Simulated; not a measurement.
**S: a trial structure relaxed**

The task: take a trial cell of S to zero force and stress.

Method: DFT PBE, scalar-relativistic, plane waves, PAW.

## 1. The starting structure

The structure is hexagonal, space group P6/mmm (No. 191). Conventional cell: a = 3.051 Å, b = 3.051 Å, c = 6.659 Å, α = 90.00°, β = 90.00°, γ = 120.00°. S (site symmetry 6mm) has 1 S at 2.12 Å as nearest neighbours.

Coordinates:

```xyz
2
Lattice="3.0514 0.0000 0.0000 -1.5257 2.6426 0.0000 0.0000 0.0000 6.6587" Properties=species:S:1:pos:R:3 pbc="T T T"
S     0.0000    0.0000    5.6001
S     0.0000    0.0000    1.0586
```

A structure generator made this guess: random cell by space group and Wyckoff sites (P6/mmm, No. 191). The dimensions are guesses.

## 2. Probe: one point on a coarse mesh

File input.yaml:

```yaml
crystal:
  lattice:
    - [3.05140834, 0.0, 0.0]
    - [-1.52570417, 2.64259714, 0.0]
    - [0.0, 0.0, 6.65872745]
  atoms:
    - { symbol: S, position: [0.0, 0.0, 0.84102318] }
    - { symbol: S, position: [0.0, 0.0, 0.15897682] }
basis:
  ecutwfc: 420
kpoints:
  mp_grid: { grid: [6, 6, 4] }
hamiltonian:
  xc: pbe
scf:
  occupations: { method: gaussian, width: 0.1 }
  lower_state_search: "off"
output:
  forces: true
  stress: true
  eigenvalues: true
```

Command:

```sh
$ dft run input.yaml --threads 1 --pin off --max-ram 2560MiB --backend cpu --events-out ev --progress --plain --runs-dir out
```

What it wrote (excerpt; [...] marks lines left out):

```text
[...]
SCF converged after 6 iterations
Free energy (F): -1803.034576 eV
[...]
E sigma→0 (E₀):  -1803.024297 eV
Entropy (-TS):   -0.020557 eV (-10.278 meV/atom)
Fermi energy:    3.222985 eV
[...]
--- Forces (eV/Å), atoms counted from 1 ---
  atom   1  S     -0.00000000     0.00000000     3.56333386
  atom   2  S      0.00000000     0.00000000    -3.56333386
[...]
--- Stress (GPa, compression-positive) ---
        3.871186      -0.000000      -0.000000
        0.000000       3.871186      -0.000000
       -0.000000      -0.000000     -22.627625
  P = ⅓ Tr σ = -4.9618 GPa (-49.618 kbar)
--- Band table (eV; the first three rows and the last of 21) ---
  k-point 0: bands = ["-12.4224", "-8.8579", "-2.3768", "3.5485", "3.5485", "5.0797", "5.7510", "5.7510", "8.1116", "10.8466"]
[...]
```

It took 0.75 s on 1 thread of Arm Neoverse V2, shared host; peak memory 0.27 GiB.

Read-out: pressure -5.0 GPa, largest force 3.56 eV/Å, gap on this mesh none (metal). A cheap, loose relaxation comes first.

## 3. A loose first relaxation

input.yaml: that of step 2 with these lines changed.

```diff
@@ -21 +21,6 @@
   eigenvalues: true
+relax:
+  adjacent_minimum: "off"
+  f_tol: 0.04
+  max_steps: 70
+  cell: { stress_tol: 0.4 }
```

Command:

```sh
$ dft run input.yaml --threads 1 --pin off --max-ram 2560MiB --backend cpu --events-out ev --progress --plain --runs-dir out
```

What it wrote:

```text
Warning: RAYON_NUM_THREADS=1 ignored (pool sized by the plan → 1); use --threads N
Engine: dft, aarch64-unknown-linux-gnu
Pseudopotentials: kind: paw
Pseudopotential: S, paw, valence charge 6, recommended cutoff 420 eV (normal), S.paw
Functional definition: PBE
  parameter kappa = 0.804
  parameter beta = 0.06672455060314922
  exchange = pbe_x(kappa = kappa, mu = beta*pi^2/3)
  correlation = pbe_c(beta = beta)
Crystal: 2 atoms, lattice volume = 53.694 Å³
Basis set: ecut = 420 eV, 1019 PW (Γ), exchange–correlation on 48×48×90 points (8 copies of the dense FFT grid, shifted against one another)
Bands: 10, of which v1, the nominal top of the filled ones, is band 6 counted from 1 (5 counted from 0)
Symmetry: 24 space group operations
Space group: P6/mmm (ITA 191), of the structure as read, at distance tolerance 3.8e-5 Å
k-points: 21 of 144
Non-local potential: S, projectors of the file, l = 0: 2, l = 1: 2, l = 2: 2
PAW form: soft (Blöchl's): semilocal exchange-correlation on the pseudo side does not see the compensation charge
PAW one-centre angular grid: S, 110 points (default); XC on 64 Gauss nodes
Initial density: superposition of atomic densities (neutral atoms: chi_scale 0, normalization atom), corrected by the library's trained network
Initial wavefunctions: pseudopotential atomic-orbital guess
Functional: x = pbe(κ = 0.804, μ = 0.2195149727645171), c = pbe(β = 0.06672455060314922)
SCF iter   1: F=—  HF=-1803.036033 eV  |F-HF|=—  |Δ(HF+E_count)|=         —  Δρ=2.59e-3  dr2=1.08e-2  ethr=1.77e-3  ⟨swp⟩=6.3  Hψ=1501  notcnv=0
preconditioner: auto → LDOS  [metal: Δε(μ)=0.019 eV  Ē_g=10.755 eV  σ=0.100 eV  W_gap=0.10  n_scr=4 (ndim 8)  ℏωp=17.6 eV  f_vac=0.176  D(μ)=3.93/eV (n_scr^D=36)  β→1.0]
SCF iter   2: F=—  HF=-1803.035983 eV  |F-HF|=—  |Δ(HF+E_count)|=   4.98e-5  Δρ=2.74e-3  dr2=6.96e-3  ethr=9.04e-5  ⟨swp⟩=1.9  Hψ=455  notcnv=0  defer=2
SCF iter   3: F=—  HF=-1803.034506 eV  |F-HF|=—  |Δ(HF+E_count)|=   1.48e-3  Δρ=5.01e-4  dr2=4.77e-4  ethr=5.80e-5  ⟨swp⟩=2.0  Hψ=270  notcnv=0  defer=2
SCF iter   4: F=—  HF=-1803.034486 eV  |F-HF|=—  |Δ(HF+E_count)|=   2.04e-5  Δρ=1.14e-4  dr2=1.24e-5  ethr=3.97e-6  ⟨swp⟩=2.1  Hψ=275  notcnv=0  defer=2
SCF iter   5: F=—  HF=-1803.034575 eV  |F-HF|=—  |Δ(HF+E_count)|=   8.94e-5  Δρ=2.29e-5  dr2=3.16e-7  ethr=1.04e-7  ⟨swp⟩=2.4  Hψ=317  notcnv=0  defer=2
SCF iter   6: F=-1803.034576 eV  HF=-1803.034576 eV  |F-HF|=1.80e-9  |Δ(HF+E_count)|=   3.35e-7  Δρ=3.70e-6  dr2=1.46e-8  ethr=8.33e-10  ⟨swp⟩=7.0  Hψ=1144  notcnv=0
SCF 1 converged in 6 iterations: F = -1803.034576 eV  dr2 = 1.46e-8
relax step   1: F+E_penalty+E_count = -1803.03457574 eV  Δ(F+E_penalty+E_count) = +0.000e0 eV  max|allowed force component| = 3.563e0 eV/Å  Δτ_max = 0.0000 Å  P = -4.962 GPa  Ω = 53.694 Å³  (6 SCF iters, dr2 threshold 1.00e-7 eV, accepted)
Crystal: 2 atoms, lattice volume = 58.698 Å³
Basis set: ecut = 420 eV, 1151 PW (Γ), exchange–correlation on 48×48×90 points (8 copies of the dense FFT grid, shifted against one another)
Initial density: handed on by an earlier stage of this run
Initial wavefunctions: those handed on with the density
iter 1 solved again at ethr=4.39e-4 eV; its pass at ethr=3.10e-3 eV (dr2=5.26e-2 eV) is discarded
SCF iter   1: F=—  HF=-1803.656884 eV  |F-HF|=—  |Δ(HF+E_count)|=         —  Δρ=8.68e-3  dr2=5.45e-2  ethr=4.39e-4  ⟨swp⟩=1.0  Hψ=1875  notcnv=0
preconditioner: auto → LDOS  [metal: Δε(μ)=0.019 eV  Ē_g=11.142 eV  σ=0.100 eV  W_gap=0.10  n_scr=4 (ndim 8)  ℏωp=16.8 eV  f_vac=0.217  D(μ)=3.62/eV (n_scr^D=36)  β→1.0]
SCF iter   2: F=—  HF=-1803.646685 eV  |F-HF|=—  |Δ(HF+E_count)|=   1.02e-2  Δρ=6.08e-3  dr2=4.30e-2  ethr=4.39e-4  ⟨swp⟩=2.8  Hψ=431  notcnv=0
SCF iter   3: F=—  HF=-1803.634060 eV  |F-HF|=—  |Δ(HF+E_count)|=   1.26e-2  Δρ=1.20e-3  dr2=9.06e-4  ethr=3.58e-4  ⟨swp⟩=2.3  Hψ=380  notcnv=0
SCF iter   4: F=—  HF=-1803.634201 eV  |F-HF|=—  |Δ(HF+E_count)|=   1.41e-4  Δρ=2.88e-4  dr2=8.13e-5  ethr=7.55e-6  ⟨swp⟩=2.5  Hψ=415  notcnv=0
SCF iter   5: F=—  HF=-1803.634237 eV  |F-HF|=—  |Δ(HF+E_count)|=   3.69e-5  Δρ=5.16e-5  dr2=1.59e-6  ethr=6.78e-7  ⟨swp⟩=2.6  Hψ=337  notcnv=0
SCF iter   6: F=-1803.634240 eV  HF=-1803.634240 eV  |F-HF|=2.76e-8  |Δ(HF+E_count)|=   2.29e-6  Δρ=5.33e-6  dr2=9.79e-9  ethr=1.67e-9  ⟨swp⟩=6.8  Hψ=1148  notcnv=0
SCF 2 converged in 6 iterations: F = -1803.634240 eV  dr2 = 9.79e-9
relax step   2: F+E_penalty+E_count = -1803.63423980 eV  Δ(F+E_penalty+E_count) = -5.997e-1 eV  max|allowed force component| = 1.271e0 eV/Å  Δτ_max = 0.0834 Å  P = -1.868 GPa  Ω = 58.698 Å³  energy of the carried Pulay correction = -9.532e-5 eV  (6 SCF iters, dr2 threshold 2.00e-7 eV, accepted)
Crystal: 2 atoms, lattice volume = 60.178 Å³
Basis set: ecut = 420 eV, 1211 PW (Γ), exchange–correlation on 48×48×90 points (8 copies of the dense FFT grid, shifted against one another)
iter 1 solved again at ethr=1.87e-4 eV; its pass at ethr=3.10e-3 eV (dr2=2.25e-2 eV) is discarded
SCF iter   1: F=—  HF=-1803.615038 eV  |F-HF|=—  |Δ(HF+E_count)|=         —  Δρ=6.25e-3  dr2=2.42e-2  ethr=1.87e-4  ⟨swp⟩=1.0  Hψ=1737  notcnv=0
preconditioner: auto → LDOS  [insulator: Δε(μ)=0.781 eV  Ē_g=11.511 eV  σ=0.100 eV  W_gap=0.50  n_scr=4 (ndim 8)  ℏωp=16.6 eV  f_vac=0.235  D(μ)=3.64/eV (n_scr^D=36)  ε∞_Penn≈3.1  β→1.0]
SCF iter   2: F=—  HF=-1803.609674 eV  |F-HF|=—  |Δ(HF+E_count)|=   5.36e-3  Δρ=3.77e-3  dr2=1.53e-2  ethr=1.87e-4  ⟨swp⟩=2.1  Hψ=421  notcnv=0
SCF iter   3: F=—  HF=-1803.604942 eV  |F-HF|=—  |Δ(HF+E_count)|=   4.73e-3  Δρ=8.21e-4  dr2=4.31e-4  ethr=1.27e-4  ⟨swp⟩=2.4  Hψ=310  notcnv=0
SCF iter   4: F=—  HF=-1803.604946 eV  |F-HF|=—  |Δ(HF+E_count)|=   3.34e-6  Δρ=1.66e-4  dr2=2.46e-5  ethr=3.59e-6  ⟨swp⟩=2.7  Hψ=353  notcnv=0
SCF iter   5: F=—  HF=-1803.605106 eV  |F-HF|=—  |Δ(HF+E_count)|=   1.61e-4  Δρ=3.78e-5  dr2=9.54e-7  ethr=2.05e-7  ⟨swp⟩=2.4  Hψ=329  notcnv=0
SCF iter   6: F=-1803.605108 eV  HF=-1803.605108 eV  |F-HF|=1.81e-8  |Δ(HF+E_count)|=   1.21e-6  Δρ=4.16e-6  dr2=7.21e-9  ethr=1.67e-9  ⟨swp⟩=6.8  Hψ=1188  notcnv=0
SCF 3 converged in 6 iterations: F = -1803.605108 eV  dr2 = 7.21e-9
relax step   3: F+E_penalty+E_count = -1803.60510753 eV  Δ(F+E_penalty+E_count) = +2.913e-2 eV  max|allowed force component| = 2.125e0 eV/Å  Δτ_max = 0.0630 Å  P = +3.190 GPa  Ω = 60.178 Å³  energy of the carried Pulay correction = -1.219e-4 eV  (6 SCF iters, dr2 threshold 2.00e-7 eV, rejected (line search))
Crystal: 2 atoms, lattice volume = 58.433 Å³
iter 1 solved again at ethr=5.75e-5 eV; its pass at ethr=3.10e-3 eV (dr2=6.90e-3 eV) is discarded
SCF iter   1: F=—  HF=-1803.667170 eV  |F-HF|=—  |Δ(HF+E_count)|=         —  Δρ=3.44e-3  dr2=6.50e-3  ethr=5.75e-5  ⟨swp⟩=1.1  Hψ=1706  notcnv=0
preconditioner: auto → LDOS  [metal: Δε(μ)=0.018 eV  Ē_g=11.285 eV  σ=0.100 eV  W_gap=0.10  n_scr=4 (ndim 8)  ℏωp=16.8 eV  f_vac=0.205  D(μ)=3.62/eV (n_scr^D=36)  β→1.0]
SCF iter   2: F=—  HF=-1803.665722 eV  |F-HF|=—  |Δ(HF+E_count)|=   1.45e-3  Δρ=1.84e-3  dr2=3.83e-3  ethr=5.42e-5  ⟨swp⟩=2.0  Hψ=333  notcnv=0
SCF iter   3: F=—  HF=-1803.664579 eV  |F-HF|=—  |Δ(HF+E_count)|=   1.14e-3  Δρ=5.09e-4  dr2=1.68e-4  ethr=3.19e-5  ⟨swp⟩=2.4  Hψ=307  notcnv=0
SCF iter   4: F=—  HF=-1803.664568 eV  |F-HF|=—  |Δ(HF+E_count)|=   1.10e-5  Δρ=8.74e-5  dr2=9.03e-6  ethr=1.40e-6  ⟨swp⟩=2.7  Hψ=336  notcnv=0
SCF iter   5: F=—  HF=-1803.664587 eV  |F-HF|=—  |Δ(HF+E_count)|=   1.92e-5  Δρ=2.19e-5  dr2=4.94e-7  ethr=7.52e-8  ⟨swp⟩=2.7  Hψ=336  notcnv=0
SCF iter   6: F=—  HF=-1803.664587 eV  |F-HF|=—  |Δ(HF+E_count)|=   6.12e-8  Δρ=2.91e-6  dr2=6.31e-9  ethr=4.12e-9  ⟨swp⟩=2.5  Hψ=319  notcnv=0
SCF iter   7: F=-1803.664587 eV  HF=-1803.664587 eV  |F-HF|=1.97e-10  |Δ(HF+E_count)|=   7.72e-9  Δρ=4.72e-7  dr2=1.58e-10  ethr=1.07e-11  ⟨swp⟩=5.5  Hψ=921  notcnv=0
SCF 4 converged in 7 iterations: F = -1803.664587 eV  dr2 = 1.58e-10
relax step   4: F+E_penalty+E_count = -1803.66458693 eV  Δ(F+E_penalty+E_count) = -3.035e-2 eV  max|allowed force component| = 5.730e-2 eV/Å  Δτ_max = 0.0198 Å  P = +0.326 GPa  Ω = 58.433 Å³  energy of the carried Pulay correction = -9.048e-5 eV  (7 SCF iters, accepted)
Crystal: 2 atoms, lattice volume = 58.463 Å³
Basis set: ecut = 420 eV, 1125 PW (Γ), exchange–correlation on 48×48×90 points (8 copies of the dense FFT grid, shifted against one another)
iter 1 solved again at ethr=1.90e-6 eV; its pass at ethr=3.10e-3 eV (dr2=2.28e-4 eV) is discarded
SCF iter   1: F=—  HF=-1803.665732 eV  |F-HF|=—  |Δ(HF+E_count)|=         —  Δρ=6.46e-4  dr2=1.67e-4  ethr=1.90e-6  ⟨swp⟩=3.1  Hψ=1740  notcnv=0
preconditioner: auto → LDOS  [metal: Δε(μ)=0.021 eV  Ē_g=11.276 eV  σ=0.100 eV  W_gap=0.12  n_scr=4 (ndim 8)  ℏωp=16.8 eV  f_vac=0.203  D(μ)=3.60/eV (n_scr^D=36)  β→1.0]
SCF iter   2: F=—  HF=-1803.665731 eV  |F-HF|=—  |Δ(HF+E_count)|=   4.61e-7  Δρ=2.84e-4  dr2=7.15e-5  ethr=1.39e-6  ⟨swp⟩=2.1  Hψ=301  notcnv=0
SCF iter   3: F=—  HF=-1803.665716 eV  |F-HF|=—  |Δ(HF+E_count)|=   1.58e-5  Δρ=8.03e-5  dr2=7.64e-6  ethr=5.96e-7  ⟨swp⟩=2.1  Hψ=299  notcnv=0
SCF iter   4: F=—  HF=-1803.665715 eV  |F-HF|=—  |Δ(HF+E_count)|=   6.68e-7  Δρ=2.26e-5  dr2=6.22e-7  ethr=6.36e-8  ⟨swp⟩=2.5  Hψ=301  notcnv=0
SCF iter   5: F=-1803.665715 eV  HF=-1803.665715 eV  |F-HF|=8.92e-9  |Δ(HF+E_count)|=   1.05e-7  Δρ=4.09e-6  dr2=2.66e-8  ethr=1.67e-9  ⟨swp⟩=5.7  Hψ=1076  notcnv=0
SCF 5 converged in 5 iterations: F = -1803.665715 eV  dr2 = 2.66e-8
relax step   5: F+E_penalty+E_count = -1803.66571501 eV  Δ(F+E_penalty+E_count) = -1.128e-3 eV  max|allowed force component| = 1.512e-3 eV/Å  Δτ_max = 0.0100 Å  P = -0.001 GPa  Ω = 58.463 Å³  energy of the carried Pulay correction = -9.103e-5 eV  (5 SCF iters, dr2 threshold 2.00e-7 eV, accepted)
Initial wavefunctions: pseudopotential atomic-orbital guess (no wavefunctions were taken with the density)
iter 1 solved again at ethr=1.24e-6 eV; its pass at ethr=3.10e-3 eV (dr2=1.49e-4 eV) is discarded
SCF iter   1: F=—  HF=-1803.666042 eV  |F-HF|=—  |Δ(HF+E_count)|=         —  Δρ=4.29e-5  dr2=1.24e-7  ethr=1.24e-6  ⟨swp⟩=3.2  Hψ=2086  notcnv=0
eigensolver tolerance schedule: the retry pair's looser diagonalisation over-reported the residual by 1199.22 of it (diagonalisation noise at 0.92 of the residual, at the tolerance the schedule requests for it); recorded, not acted on — ethr = c·dr2/N_el stays at c = 1.0e-1
preconditioner: auto → LDOS  [metal: Δε(μ)=0.021 eV  Ē_g=11.277 eV  σ=0.100 eV  W_gap=0.12  n_scr=4 (ndim 8)  ℏωp=16.8 eV  f_vac=0.203  D(μ)=3.60/eV (n_scr^D=36)  β→1.0]
SCF iter   2: F=—  HF=-1803.666030 eV  |F-HF|=—  |Δ(HF+E_count)|=   1.17e-5  Δρ=4.65e-6  dr2=8.36e-9  ethr=1.03e-9  ⟨swp⟩=2.8  Hψ=369  notcnv=0
SCF iter   3: F=-1803.666030 eV  HF=-1803.666030 eV  |F-HF|=4.22e-10  |Δ(HF+E_count)|=   8.71e-9  Δρ=1.13e-6  dr2=6.86e-10  ethr=1.07e-11  ⟨swp⟩=6.9  Hψ=1104  notcnv=0
SCF 6 converged in 3 iterations: F = -1803.666030 eV  dr2 = 6.86e-10
relax step   6: F+E_penalty+E_count = -1803.66603041 eV  Δ(F+E_penalty+E_count) = -3.154e-4 eV  max|allowed force component| = 9.943e-4 eV/Å  Δτ_max = 0.0000 Å  P = +0.011 GPa  Ω = 58.463 Å³  stress off target by 8.40e-2 GPa  SCF on the basis re-selected at this cell (its energy is not comparable with the rows above)  (3 SCF iters)
basis re-selected at this cell: Δ(F+E_penalty+E_count) = -3.154e-4 eV, ΔP = +0.011 GPa vs the last step (what re-selecting the basis moved, of the pressure what is left beyond the Pulay correction that the steps carried, after the strain that the cell walked since its last selection, with what the two solves' SCF thresholds leave and, on support functions, any second-order correction that the steps lacked; it is no measure of the basis error at this ecutwfc). This SCF's stress stands 8.40e-2 GPa from its target on what of the cell is left free (relax.cell.stress_tol is 4.00e-1 GPa) and its largest allowed force component is 9.94e-4 eV/Å (relax.f_tol is 4.00e-2 eV/Å): within both
SCF converged after 3 iterations
Free energy (F): -1803.666030 eV
Harris-Foulkes:  -1803.666030 eV  (|F-HF|=4.22e-10)
Internal energy: -1803.648028 eV  (E = F + TS)
E sigma→0 (E₀):  -1803.657029 eV
Entropy (-TS):   -0.018003 eV (-9.001 meV/atom)
Fermi energy:    2.781182 eV
--- Per-component energies (eV) ---
  E_band       = -48.045212
  E_kinetic    = 209.791960
  E_local      = -498.813808  (includes V_loc(G=0)·N_el)
  E_nonlocal   = 58.084905
  E_hartree    = 182.184826
  E_xc         = -191.737911
  E_vxc        = -171.507702  (∫ρ·V_xc dr)
  E_paw        = -1200.530663  (= ΣΔE_a)
  E_vpaw       = -9.970551  (= ΣTr[D̂ρ^β])
  E_aug_tail   = 0.000003  (compensation charges beyond the density's cutoff)
  E_ewald      = -362.627339
  E_smearing   = -0.018003  (= −TS)
  E_closure    = 0.000000  (closes the sum)
  Σ components = -1803.666030   (vs F -1803.666030, Δ=0.00e0)
--- Forces (eV/Å), atoms counted from 1 ---
  atom   1  S     -0.00000000     0.00000000    -0.00099433
  atom   2  S      0.00000000    -0.00000000     0.00099433
  max |Σ_I F_I| component: 1.16e-18 eV/Å
--- Stress (GPa, compression-positive) ---
        0.057780       0.000000      -0.000000
        0.000000       0.057780      -0.000000
       -0.000000      -0.000000      -0.083985
  P = ⅓ Tr σ = 0.0105 GPa (0.105 kbar)
--- Band table (eV; the first three rows and the last of 21) ---
  k-point 0: bands = ["-14.0152", "-8.6812", "-3.0877", "1.2049", "1.2049", "4.7305", "4.7305", "6.2127", "7.3013", "8.8030"]
  k-point 1: bands = ["-14.0128", "-8.7068", "-2.9733", "1.2065", "1.2065", "4.7241", "4.7241", "5.0475", "8.2240", "9.4575"]
  k-point 2: bands = ["-14.0104", "-8.7319", "-2.8537", "1.2080", "1.2080", "4.4168", "4.7178", "4.7178", "8.3814", "10.4506"]
  k-point 20: bands = ["-12.7751", "-7.0786", "-2.3745", "-2.3745", "-1.6113", "1.2198", "1.2198", "7.0405", "10.4653", "10.4653"]
--- Relaxed structure (5 steps of the walk, 4 accepted, 1 SCFs on fresh bases) ---
  F+E_penalty+E_count = -1803.66603041 eV   max|allowed force component| = 9.943e-4 eV/Å   (the final SCF, on the basis selected at the relaxed cell)
  cell:  # Å, volume = 58.4628 Å³
    - [3.215527718990403, 0.0, 2.596263222162752e-35]
    - [-1.6077638594952015, 2.7847286912187186, -1.298131611081376e-35]
    - [-1.3030691632482556e-33, 0.0, 6.528961707297882]
  atoms:
    - { symbol: S, position: [-4.207740010960908e-35, 0.0, 0.8550098261233674] }
    - { symbol: S, position: [4.2077400109609093e-35, 0.0, 0.14499017387663252] }
```

It took 4.8 s on 1 thread of Arm Neoverse V2, shared host; peak memory 0.28 GiB.

The steps of the relaxation:

```csv
step,energy from step 1 (eV/cell),largest force component (eV/Å),pressure (GPa),volume (Å³)
1,0.0000,3.5633,-4.96,53.69
2,-0.5997,1.2706,-1.87,58.70
3,-0.5705,2.1251,3.19,60.18
4,-0.6300,0.0573,0.33,58.43
5,-0.6311,0.0015,0.00,58.46
6,-0.6315,0.0010,0.01,58.46
```

Step 1 is the start. Step 6 repeats the geometry before it on a plane-wave basis chosen anew for that cell, so its energy need not be comparable with the rows above. Step 3 was tried and not accepted.

|  | before | after | change |
| --- | --- | --- | --- |
| a (Å) | 3.051 | 3.216 | +5.4 % |
| b (Å) | 3.051 | 3.216 | +5.4 % |
| c (Å) | 6.659 | 6.529 | -1.9 % |
| volume (Å³/atom) | 26.85 | 29.23 | +8.9 % |
| shortest distance (Å) | 2.117 | 1.893 | -10.6 % |
| space group (0.01 Å) | P6/mmm | P6/mmm | same |

The end holds layers, chains or molecules that no bond joins, and this functional has no dispersion term, so the space between them comes out too large.

Forces and stress were held to the start's 24 operations: a distortion of lower symmetry was not tested.

(Part 1 of 2 ends here.)
